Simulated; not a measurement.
**Te2O3: a trial structure relaxed**

Aim: relax Te2O3 from this start, A-type sesquioxide type (P-3m1, No. 164), and see where it ends.

Program: an electronic-structure code. Level of theory: DFT PBE, scalar-relativistic, plane waves, PAW. These are calculated values, not measurements.

### Step 1. The structure to begin with

It takes space group P-3m1 (No. 164, trigonal). Conventional cell: a = 4.004 Å, b = 4.004 Å, c = 6.229 Å, α = 90.00°, β = 90.00°, γ = 120.00°. Te (site symmetry 3m) has 7 O at 2.41 to 2.77 Å as nearest neighbours. O (site symmetry -3m) has 6 Te at 2.77 Å as nearest neighbours. O (site symmetry 3m) is surrounded by 4 Te at 2.41 to 2.49 Å.

Coordinates:

```cif
data_structure
_symmetry_space_group_name_H-M 'P-3m1'
_symmetry_Int_Tables_number 164
_cell_length_a 4.0036
_cell_length_b 4.0036
_cell_length_c 6.2290
_cell_angle_alpha 90.000
_cell_angle_beta 90.000
_cell_angle_gamma 120.000
_cell_volume 86.47
loop_
_atom_site_label
_atom_site_type_symbol
_atom_site_symmetry_multiplicity
_atom_site_Wyckoff_symbol
_atom_site_fract_x
_atom_site_fract_y
_atom_site_fract_z
_atom_site_occupancy
Te1 Te 2 d 0.33333 0.66667 0.24500 1
O1 O 1 a 0.00000 0.00000 0.00000 1
O2 O 2 d 0.33333 0.66667 0.64500 1
```

### Step 2. A first look at the start

Input file input.yaml:

```yaml
crystal:
  lattice:
    - [4.0036185919, 0.0, 0.0]
    - [-2.001809296, 3.4672354077, 0.0]
    - [0.0, 0.0, 6.228980195]
  atoms:
    - { symbol: Te, position: [0.3333333333, 0.6666666667, 0.245] }
    - { symbol: Te, position: [0.6666666667, 0.3333333333, 0.755] }
    - { symbol: O, position: [0.0, 0.0, 0.0] }
    - { symbol: O, position: [0.3333333333, 0.6666666667, 0.645] }
    - { symbol: O, position: [0.6666666667, 0.3333333333, 0.355] }
basis:
  ecutwfc: 420
kpoints:
  mp_grid: { grid: [6, 6, 4] }
hamiltonian:
  xc: pbe
scf:
  occupations: { method: gaussian, width: 0.1 }
  lower_state_search: "off"
output:
  forces: true
  stress: true
  eigenvalues: true
```

The run is started by

```console
dft run input.yaml --threads 1 --pin off --max-ram 2560MiB --backend cpu --events-out ev --progress --plain --runs-dir out
```

Standard output, cut to the lines that bear on the results:

```text
[...]
SCF converged after 7 iterations
Free energy (F): -15655.465163 eV
[...]
E sigma→0 (E₀):  -15655.459440 eV
Entropy (-TS):   -0.011447 eV (-2.289 meV/atom)
Fermi energy:    9.094088 eV
[...]
--- Forces (eV/Å), atoms counted from 1 ---
  atom   1  Te    -0.00000000     0.00000000    -0.22034665
  atom   2  Te     0.00000000    -0.00000000     0.22034665
  atom   3  O     -0.00000000     0.00000000     0.00000000
  atom   4  O     -0.00000000     0.00000000    -0.01953102
  atom   5  O      0.00000000    -0.00000000     0.01953102
[...]
--- Stress (GPa, compression-positive) ---
      -14.553013       0.000000       0.000000
        0.000000     -14.553013      -0.000000
        0.000000      -0.000000      -9.604287
  P = ⅓ Tr σ = -12.9034 GPa (-129.034 kbar)
--- Band table (eV; the first three rows and the last of 24) ---
[...]
```

It took 3.6 s on 1 thread of Arm Neoverse V1, shared host; peak memory 0.34 GiB.

From the probe: pressure -12.9 GPa, largest force 0.22 eV/Å, gap on this mesh none (metal). With stress or forces this large, a rough relaxation on a coarse mesh goes ahead of the careful one.

### Step 3. Coarse relaxation

Edit input.yaml of step 2 so:

```diff
@@ -24 +24,6 @@
   eigenvalues: true
+relax:
+  adjacent_minimum: "off"
+  f_tol: 0.04
+  max_steps: 70
+  cell: { stress_tol: 0.4 }
```

The run is started by

```console
dft run input.yaml --threads 1 --pin off --max-ram 2560MiB --backend cpu --events-out ev --progress --plain --runs-dir out
```

Standard output:

```text
Warning: RAYON_NUM_THREADS=1 ignored (pool sized by the plan → 1); use --threads N
Engine: dft, aarch64-unknown-linux-gnu
Pseudopotentials: kind: paw
Pseudopotential: Te, paw, valence charge 16, recommended cutoff 420 eV (normal), Te.paw
Pseudopotential: O, paw, valence charge 6, recommended cutoff 420 eV (normal), O.paw
Functional definition: PBE
  parameter kappa = 0.804
  parameter beta = 0.06672455060314922
  exchange = pbe_x(kappa = kappa, mu = beta*pi^2/3)
  correlation = pbe_c(beta = beta)
Crystal: 5 atoms, lattice volume = 86.468 Å³
Basis set: ecut = 420 eV, 1701 PW (Γ), exchange–correlation on 54×54×90 points (8 copies of the dense FFT grid, shifted against one another)
Bands: 30, of which v1, the nominal top of the filled ones, is band 25 counted from 1 (24 counted from 0)
Symmetry: 12 space group operations
Space group: P-3m1 (ITA 164), of the structure as read, at distance tolerance 4.4e-5 Å
k-points: 24 of 144
Non-local potential: Te, projectors of the file, l = 0: 2, l = 1: 2, l = 2: 2, l = 3: 2
Non-local potential: O, projectors of the file, l = 0: 2, l = 1: 2, l = 2: 1
PAW form: soft (Blöchl's): semilocal exchange-correlation on the pseudo side does not see the compensation charge
PAW one-centre angular grid: Te, 590 points (default); XC on 64 Gauss nodes
PAW one-centre angular grid: O, 110 points (default); XC on 64 Gauss nodes
Initial density: superposition of atomic densities (neutral atoms: chi_scale 0, normalization atom), corrected by the library's trained network
Initial wavefunctions: pseudopotential atomic-orbital guess
Functional: x = pbe(κ = 0.804, μ = 0.2195149727645171), c = pbe(β = 0.06672455060314922)
SCF iter   1: F=—  HF=-15655.468782 eV  |F-HF|=—  |Δ(HF+E_count)|=         —  Δρ=5.96e-3  dr2=3.97e-2  ethr=1.77e-3  ⟨swp⟩=6.2  Hψ=3167  notcnv=0
preconditioner: auto → LDOS  [insulator: Δε(μ)=0.101 eV  Ē_g=9.065 eV  σ=0.100 eV  W_gap=0.51  n_scr=22 (ndim 8)  ℏωp=21.9 eV  f_vac=0.033  D(μ)=2.13/eV (n_scr^D=22)  ε∞_Penn≈6.8  β→1.0]
SCF iter   2: F=—  HF=-15655.469369 eV  |F-HF|=—  |Δ(HF+E_count)|=   5.87e-4  Δρ=5.93e-3  dr2=3.43e-2  ethr=7.95e-5  ⟨swp⟩=2.1  Hψ=1176  notcnv=0  defer=11
SCF iter   3: F=—  HF=-15655.465051 eV  |F-HF|=—  |Δ(HF+E_count)|=   4.32e-3  Δρ=2.86e-4  dr2=4.34e-5  ethr=6.86e-5  ⟨swp⟩=1.6  Hψ=740  notcnv=0  defer=11
SCF iter   4: F=—  HF=-15655.465170 eV  |F-HF|=—  |Δ(HF+E_count)|=   1.18e-4  Δρ=1.88e-4  dr2=2.55e-5  ethr=8.68e-8  ⟨swp⟩=2.4  Hψ=1371  notcnv=0  defer=11
SCF iter   5: F=—  HF=-15655.465163 eV  |F-HF|=—  |Δ(HF+E_count)|=   7.02e-6  Δρ=5.29e-5  dr2=1.89e-6  ethr=5.10e-8  ⟨swp⟩=2.0  Hψ=1303  notcnv=0  defer=11
SCF iter   6: F=—  HF=-15655.465164 eV  |F-HF|=—  |Δ(HF+E_count)|=   8.23e-7  Δρ=2.73e-5  dr2=5.87e-7  ethr=3.79e-9  ⟨swp⟩=2.0  Hψ=1307  notcnv=0  defer=11
SCF iter   7: F=-15655.465163 eV  HF=-15655.465164 eV  |F-HF|=6.88e-8  |Δ(HF+E_count)|=   1.29e-7  Δρ=1.11e-5  dr2=8.34e-8  ethr=2.00e-10  ⟨swp⟩=6.0  Hψ=3301  notcnv=0
SCF 1 converged in 7 iterations: F = -15655.465163 eV  dr2 = 8.34e-8
relax step   1: F+E_penalty+E_count = -15655.46516344 eV  Δ(F+E_penalty+E_count) = +0.000e0 eV  max|allowed force component| = 2.203e-1 eV/Å  Δτ_max = 0.0000 Å  P = -12.903 GPa  Ω = 86.468 Å³  (7 SCF iters, dr2 threshold 1.00e-7 eV, accepted)
Crystal: 5 atoms, lattice volume = 75.156 Å³
Basis set: ecut = 420 eV, 1461 PW (Γ), exchange–correlation on 54×54×90 points (8 copies of the dense FFT grid, shifted against one another)
Initial density: handed on by an earlier stage of this run
Initial wavefunctions: those handed on with the density
iter 1 solved again at ethr=2.62e-4 eV; its pass at ethr=3.10e-3 eV (dr2=1.31e-1 eV) is discarded
SCF iter   1: F=—  HF=-15656.146582 eV  |F-HF|=—  |Δ(HF+E_count)|=         —  Δρ=1.32e-2  dr2=1.31e-1  ethr=2.62e-4  ⟨swp⟩=1.7  Hψ=3807  notcnv=0
preconditioner: auto → LDOS  [insulator: Δε(μ)=0.141 eV  Ē_g=10.036 eV  σ=0.100 eV  W_gap=0.63  n_scr=22 (ndim 8)  ℏωp=23.5 eV  f_vac=0.022  D(μ)=1.66/eV (n_scr^D=8)  ε∞_Penn≈6.5  β→1.0]
SCF iter   2: F=—  HF=-15656.131119 eV  |F-HF|=—  |Δ(HF+E_count)|=   1.55e-2  Δρ=9.13e-3  dr2=7.22e-2  ethr=2.62e-4  ⟨swp⟩=2.6  Hψ=1470  notcnv=0
SCF iter   3: F=—  HF=-15656.115211 eV  |F-HF|=—  |Δ(HF+E_count)|=   1.59e-2  Δρ=1.61e-3  dr2=3.17e-3  ethr=1.44e-4  ⟨swp⟩=2.0  Hψ=1463  notcnv=0  defer=1
SCF iter   4: F=—  HF=-15656.114766 eV  |F-HF|=—  |Δ(HF+E_count)|=   4.45e-4  Δρ=3.74e-4  dr2=1.22e-4  ethr=6.35e-6  ⟨swp⟩=2.0  Hψ=1128  notcnv=0  defer=1
SCF iter   5: F=—  HF=-15656.114803 eV  |F-HF|=—  |Δ(HF+E_count)|=   3.70e-5  Δρ=1.09e-4  dr2=9.80e-6  ethr=2.44e-7  ⟨swp⟩=2.0  Hψ=1028  notcnv=0  defer=1
SCF iter   6: F=—  HF=-15656.114806 eV  |F-HF|=—  |Δ(HF+E_count)|=   2.78e-6  Δρ=4.99e-5  dr2=1.68e-6  ethr=1.96e-8  ⟨swp⟩=3.0  Hψ=1379  notcnv=0  defer=1
SCF iter   7: F=-15656.114806 eV  HF=-15656.114806 eV  |F-HF|=3.07e-9  |Δ(HF+E_count)|=   2.79e-8  Δρ=8.14e-6  dr2=5.33e-8  ethr=1.00e-9  ⟨swp⟩=7.5  Hψ=3130  notcnv=0
SCF 2 converged in 7 iterations: F = -15656.114806 eV  dr2 = 5.33e-8
relax step   2: F+E_penalty+E_count = -15656.11480580 eV  Δ(F+E_penalty+E_count) = -6.496e-1 eV  max|allowed force component| = 4.332e-1 eV/Å  Δτ_max = 0.0733 Å  P = -1.552 GPa  Ω = 75.156 Å³  energy of the carried Pulay correction = +3.353e-2 eV  (7 SCF iters, dr2 threshold 5.00e-7 eV, accepted)
Crystal: 5 atoms, lattice volume = 72.797 Å³
Basis set: ecut = 420 eV, 1411 PW (Γ), exchange–correlation on 54×54×90 points (8 copies of the dense FFT grid, shifted against one another)
iter 1 solved again at ethr=4.33e-5 eV; its pass at ethr=3.10e-3 eV (dr2=2.17e-2 eV) is discarded
SCF iter   1: F=—  HF=-15656.177691 eV  |F-HF|=—  |Δ(HF+E_count)|=         —  Δρ=7.08e-3  dr2=2.16e-2  ethr=4.33e-5  ⟨swp⟩=1.2  Hψ=3558  notcnv=0
preconditioner: auto → LDOS  [insulator: Δε(μ)=0.111 eV  Ē_g=10.278 eV  σ=0.100 eV  W_gap=0.55  n_scr=22 (ndim 8)  ℏωp=23.8 eV  f_vac=0.028  D(μ)=1.41/eV (n_scr^D=2)  ε∞_Penn≈6.4  β→1.0]
SCF iter   2: F=—  HF=-15656.175076 eV  |F-HF|=—  |Δ(HF+E_count)|=   2.62e-3  Δρ=3.59e-3  dr2=7.51e-3  ethr=4.32e-5  ⟨swp⟩=2.0  Hψ=1193  notcnv=0
SCF iter   3: F=—  HF=-15656.173350 eV  |F-HF|=—  |Δ(HF+E_count)|=   1.73e-3  Δρ=6.75e-4  dr2=3.07e-4  ethr=1.50e-5  ⟨swp⟩=2.0  Hψ=1051  notcnv=0
SCF iter   4: F=—  HF=-15656.173334 eV  |F-HF|=—  |Δ(HF+E_count)|=   1.62e-5  Δρ=1.92e-4  dr2=2.85e-5  ethr=6.15e-7  ⟨swp⟩=2.2  Hψ=949  notcnv=0
SCF iter   5: F=—  HF=-15656.173332 eV  |F-HF|=—  |Δ(HF+E_count)|=   2.19e-6  Δρ=3.28e-5  dr2=7.70e-7  ethr=5.71e-8  ⟨swp⟩=2.0  Hψ=952  notcnv=0
SCF iter   6: F=-15656.173332 eV  HF=-15656.173332 eV  |F-HF|=1.08e-8  |Δ(HF+E_count)|=   5.97e-7  Δρ=1.03e-5  dr2=1.02e-7  ethr=1.00e-9  ⟨swp⟩=5.9  Hψ=2969  notcnv=0
SCF 3 converged in 6 iterations: F = -15656.173332 eV  dr2 = 1.02e-7
relax step   3: F+E_penalty+E_count = -15656.17333224 eV  Δ(F+E_penalty+E_count) = -5.853e-2 eV  max|allowed force component| = 3.199e-1 eV/Å  Δτ_max = 0.0478 Å  P = +2.275 GPa  Ω = 72.797 Å³  energy of the carried Pulay correction = +4.112e-2 eV  (6 SCF iters, dr2 threshold 5.00e-7 eV, accepted)
[... from here on, the SCF cycles and remarks between the steps are left out ...]
relax step   4: F+E_penalty+E_count = -15656.25320254 eV  Δ(F+E_penalty+E_count) = -7.987e-2 eV  max|allowed force component| = 2.631e-1 eV/Å  Δτ_max = 0.0441 Å  P = +2.249 GPa  Ω = 73.652 Å³  energy of the carried Pulay correction = +3.835e-2 eV  (6 SCF iters, dr2 threshold 5.00e-7 eV, accepted)
relax step   5: F+E_penalty+E_count = -15656.34486261 eV  Δ(F+E_penalty+E_count) = -9.166e-2 eV  max|allowed force component| = 1.843e-2 eV/Å  Δτ_max = 0.1108 Å  P = +1.684 GPa  Ω = 76.068 Å³  energy of the carried Pulay correction = +3.065e-2 eV  (7 SCF iters, dr2 threshold 5.00e-7 eV, accepted)
relax step   6: F+E_penalty+E_count = -15656.34407183 eV  Δ(F+E_penalty+E_count) = +7.908e-4 eV  max|allowed force component| = 2.572e-1 eV/Å  Δτ_max = 0.0288 Å  P = -0.321 GPa  Ω = 78.521 Å³  energy of the carried Pulay correction = +2.307e-2 eV  (6 SCF iters, dr2 threshold 5.00e-7 eV, accepted)
relax step   7: F+E_penalty+E_count = -15656.35711619 eV  Δ(F+E_penalty+E_count) = -1.304e-2 eV  max|allowed force component| = 3.709e-2 eV/Å  Δτ_max = 0.0329 Å  P = +0.207 GPa  Ω = 78.408 Å³  energy of the carried Pulay correction = +2.342e-2 eV  (6 SCF iters, dr2 threshold 5.00e-7 eV, accepted)
relax step   8: F+E_penalty+E_count = -15656.36101126 eV  Δ(F+E_penalty+E_count) = -3.895e-3 eV  max|allowed force component| = 3.880e-2 eV/Å  Δτ_max = 0.0000 Å  P = +0.198 GPa  Ω = 78.408 Å³  stress off target by 6.84e-1 GPa  SCF on the basis re-selected at this cell (its energy is not comparable with the rows above)  (6 SCF iters)
relax step   9: F+E_penalty+E_count = -15656.36203503 eV  Δ(F+E_penalty+E_count) = -1.024e-3 eV  max|allowed force component| = 6.103e-2 eV/Å  Δτ_max = 0.0240 Å  P = +0.729 GPa  Ω = 79.048 Å³  energy of the carried Pulay correction = -2.258e-3 eV  (6 SCF iters, dr2 threshold 5.00e-7 eV, accepted)
relax step  10: F+E_penalty+E_count = -15656.35644923 eV  Δ(F+E_penalty+E_count) = +5.586e-3 eV  max|allowed force component| = 5.574e-2 eV/Å  Δτ_max = 0.0383 Å  P = -0.581 GPa  Ω = 80.815 Å³  energy of the carried Pulay correction = -7.641e-3 eV  (6 SCF iters, dr2 threshold 5.00e-7 eV, rejected (line search))
relax step  11: F+E_penalty+E_count = -15656.36151316 eV  Δ(F+E_penalty+E_count) = +5.219e-4 eV  max|allowed force component| = 3.139e-3 eV/Å  Δτ_max = 0.0145 Å  P = +0.019 GPa  Ω = 79.850 Å³  energy of the carried Pulay correction = -4.706e-3 eV  (7 SCF iters, accepted)
Basis set: ecut = 420 eV, 1547 PW (Γ), exchange–correlation on 50×50×96 points (8 copies of the dense FFT grid, shifted against one another)
iter 1 solved again at ethr=1.15e-7 eV; its pass at ethr=3.10e-3 eV (dr2=5.77e-5 eV) is discarded
SCF iter   1: F=—  HF=-15656.366838 eV  |F-HF|=—  |Δ(HF+E_count)|=         —  Δρ=3.17e-4  dr2=6.45e-6  ethr=1.15e-7  ⟨swp⟩=3.1  Hψ=5005  notcnv=0
preconditioner: auto → LDOS  [metal: Δε(μ)=0.005 eV  Ē_g=10.272 eV  σ=0.100 eV  W_gap=0.03  n_scr=22 (ndim 8)  ℏωp=22.8 eV  f_vac=0.063  D(μ)=3.61/eV (n_scr^D=36)  β→1.0]
SCF iter   2: F=—  HF=-15656.367483 eV  |F-HF|=—  |Δ(HF+E_count)|=   6.46e-4  Δρ=5.92e-5  dr2=1.88e-6  ethr=1.29e-8  ⟨swp⟩=2.0  Hψ=1082  notcnv=0
SCF iter   3: F=—  HF=-15656.367488 eV  |F-HF|=—  |Δ(HF+E_count)|=   4.82e-6  Δρ=7.55e-6  dr2=3.16e-8  ethr=3.76e-9  ⟨swp⟩=2.1  Hψ=993  notcnv=0
SCF iter   4: F=—  HF=-15656.367488 eV  |F-HF|=—  |Δ(HF+E_count)|=   1.77e-7  Δρ=3.79e-6  dr2=1.50e-8  ethr=6.40e-12  ⟨swp⟩=6.5  Hψ=3240  notcnv=0
SCF iter   5: F=-15656.367488 eV  HF=-15656.367488 eV  |F-HF|=1.60e-9  |Δ(HF+E_count)|=   2.61e-9  Δρ=1.67e-6  dr2=2.10e-9  ethr=6.40e-12  ⟨swp⟩=3.0  Hψ=2708  notcnv=0
SCF 12 converged in 5 iterations: F = -15656.367488 eV  dr2 = 2.10e-9
relax step  12: F+E_penalty+E_count = -15656.36748836 eV  Δ(F+E_penalty+E_count) = -5.975e-3 eV  max|allowed force component| = 3.143e-3 eV/Å  Δτ_max = 0.0000 Å  P = +0.133 GPa  Ω = 79.850 Å³  stress off target by 2.73e-1 GPa  SCF on the basis re-selected at this cell (its energy is not comparable with the rows above)  (5 SCF iters)
basis re-selected at this cell: Δ(F+E_penalty+E_count) = -5.975e-3 eV, ΔP = +0.114 GPa vs the last step (what re-selecting the basis moved, of the pressure what is left beyond the Pulay correction that the steps carried, after the strain that the cell walked since its last selection, with what the two solves' SCF thresholds leave and, on support functions, any second-order correction that the steps lacked; it is no measure of the basis error at this ecutwfc). The dense FFT grid was sized anew with the basis: this SCF ran on 25×25×48 points, the steps before it on 25×25×45, so part of this shift can come from that change (see relax.cell in the input reference). This SCF's stress stands 2.73e-1 GPa from its target on what of the cell is left free (relax.cell.stress_tol is 4.00e-1 GPa) and its largest allowed force component is 3.14e-3 eV/Å (relax.f_tol is 4.00e-2 eV/Å): within both
SCF converged after 5 iterations
Free energy (F): -15656.367488 eV
Harris-Foulkes:  -15656.367488 eV  (|F-HF|=1.60e-9)
Internal energy: -15656.349456 eV  (E = F + TS)
E sigma→0 (E₀):  -15656.358472 eV
Entropy (-TS):   -0.018033 eV (-3.607 meV/atom)
Fermi energy:    10.412231 eV
--- Per-component energies (eV) ---
  E_band       = -496.332800
  E_kinetic    = 879.587121
  E_local      = -3329.588605  (includes V_loc(G=0)·N_el)
  E_nonlocal   = -478.792205
  E_hartree    = 1890.425718
  E_xc         = -469.214147
  E_vxc        = -489.467271  (∫ρ·V_xc dr)
  E_paw        = -9793.080308  (= ΣΔE_a)
  E_vpaw       = -858.930397  (= ΣTr[D̂ρ^β])
  E_aug_tail   = 0.006585  (compensation charges beyond the density's cutoff)
  E_ewald      = -4355.693616
  E_smearing   = -0.018033  (= −TS)
  E_closure    = 0.000000  (closes the sum)
  Σ components = -15656.367488   (vs F -15656.367488, Δ=0.00e0)
--- Forces (eV/Å), atoms counted from 1 ---
  atom   1  Te     0.00000000    -0.00000000    -0.00314254
  atom   2  Te    -0.00000000     0.00000000     0.00314254
  atom   3  O      0.00000000    -0.00000000     0.00000000
  atom   4  O      0.00000000    -0.00000000    -0.00139914
  atom   5  O     -0.00000000     0.00000000     0.00139914
  max |Σ_I F_I| component: 7.40e-17 eV/Å
--- Stress (GPa, compression-positive) ---
        0.063313       0.000000      -0.000000
        0.000000       0.063313      -0.000000
       -0.000000      -0.000000       0.273457
  P = ⅓ Tr σ = 0.1334 GPa (1.334 kbar)
--- Band table (eV; the first three rows and the last of 24) ---
  k-point 0: bands = ["-28.3403", "-28.3403", "-28.3401", "-28.3401", "-28.1860", "-28.1860", "-28.1793", "-28.1793", "-28.1474", "-28.1466", "-9.8295", "-9.1253", "-8.0121", "-0.1191", "0.4231", "5.2519", "5.2519", "5.4635", "5.4981", "5.4981", "6.2631", "6.2631", "7.1449", "7.7224", "9.1956", "11.3280", "11.3280", "11.4278", "12.7169", "12.7169"]
  k-point 1: bands = ["-28.3403", "-28.3403", "-28.3401", "-28.3401", "-28.1859", "-28.1859", "-28.1794", "-28.1794", "-28.1473", "-28.1467", "-9.7758", "-9.2204", "-7.9701", "-0.0636", "0.3690", "5.2835", "5.2835", "5.4650", "5.4650", "5.5375", "6.2652", "6.2652", "7.1630", "7.7101", "8.9194", "11.2539", "11.2539", "11.4894", "12.8166", "12.8166"]
  k-point 2: bands = ["-28.3403", "-28.3403", "-28.3401", "-28.3401", "-28.1858", "-28.1858", "-28.1795", "-28.1795", "-28.1472", "-28.1468", "-9.7002", "-9.3335", "-7.9318", "0.0119", "0.2949", "5.3374", "5.3374", "5.4097", "5.4097", "5.6219", "6.2672", "6.2672", "7.1901", "7.6631", "8.6926", "11.1878", "11.1878", "11.5190", "12.9088", "12.9088"]
  k-point 23: bands = ["-28.3367", "-28.3367", "-28.3332", "-28.3308", "-28.1926", "-28.1878", "-28.1878", "-28.1804", "-28.1373", "-28.1373", "-8.4745", "-8.4745", "-8.0361", "-2.0233", "-2.0233", "2.6385", "3.7262", "4.3143", "4.3143", "6.3997", "6.3997", "6.8607", "8.4987", "8.4987", "11.6231", "11.6231", "12.3659", "12.3659", "12.4295", "14.3741"]
--- Relaxed structure (10 steps of the walk, 9 accepted, 2 SCFs on fresh bases) ---
  F+E_penalty+E_count = -15656.36748836 eV   max|allowed force component| = 3.143e-3 eV/Å   (the final SCF, on the basis selected at the relaxed cell)
  cell:  # Å, volume = 79.8498 Å³
    - [3.6773020385881967, 2.6514727675950298e-11, -1.6842066950120454e-18]
    - [-1.8386510193170607, 3.1846369827924255, 1.6842066950260606e-18]
    - [-2.6203520407033583e-18, 1.5128609560716542e-18, 6.818435586715985]
  atoms:
    - { symbol: Te, position: [0.3333333333333333, 0.6666666666666667, 0.20661289507088518] }
    - { symbol: Te, position: [0.6666666666666665, 0.3333333333333333, 0.7933871049291148] }
    - { symbol: O, position: [-1.3054860051460314e-34, 1.3817206429412916e-34, 9.273015376718553e-69] }
    - { symbol: O, position: [0.3333333333333333, 0.6666666666666667, 0.687263498030012] }
    - { symbol: O, position: [0.6666666666666665, 0.3333333333333333, 0.312736501969988] }
```

It took 46 s on 1 thread of Arm Neoverse V1, shared host; peak memory 0.37 GiB.

The steps of the relaxation:

```
step  E - E(step 1) (eV/cell)  largest force component (eV/Å)  pressure (GPa)  volume (Å³)
   1                   0.0000                          0.2203          -12.90        86.47
   2                  -0.6496                          0.4332           -1.55        75.16
   3                  -0.7082                          0.3199            2.28        72.80
   4                  -0.7880                          0.2631            2.25        73.65
   5                  -0.8797                          0.0184            1.68        76.07
   6                  -0.8789                          0.2572           -0.32        78.52
   7                  -0.8920                          0.0371            0.21        78.41
   8                  -0.8958                          0.0388            0.20        78.41
   9                  -0.8969                          0.0610            0.73        79.05
  10                  -0.8913                          0.0557           -0.58        80.82
  11                  -0.8963                          0.0031            0.02        79.85
  12                  -0.9023                          0.0031            0.13        79.85
```

Step 1 is the start. Steps 8, 12 each repeat the geometry before them on a plane-wave basis chosen anew, so the energy can jump there without any move. Step 10 was tried and not accepted.

|  | before | after | change |
| --- | --- | --- | --- |
| a (Å) | 4.004 | 3.677 | -8.2 % |
| b (Å) | 4.004 | 3.677 | -8.2 % |
| c (Å) | 6.229 | 6.818 | +9.5 % |
| volume (Å³/atom) | 17.29 | 15.97 | -7.7 % |
| shortest distance (Å) | 2.411 | 2.243 | -7.0 % |
| space group (0.01 Å) | P-3m1 | P-3m1 | same |

The run keeps the 12 symmetry operations of the start, so it could not have lowered the symmetry.

[end of part 1 of 2]
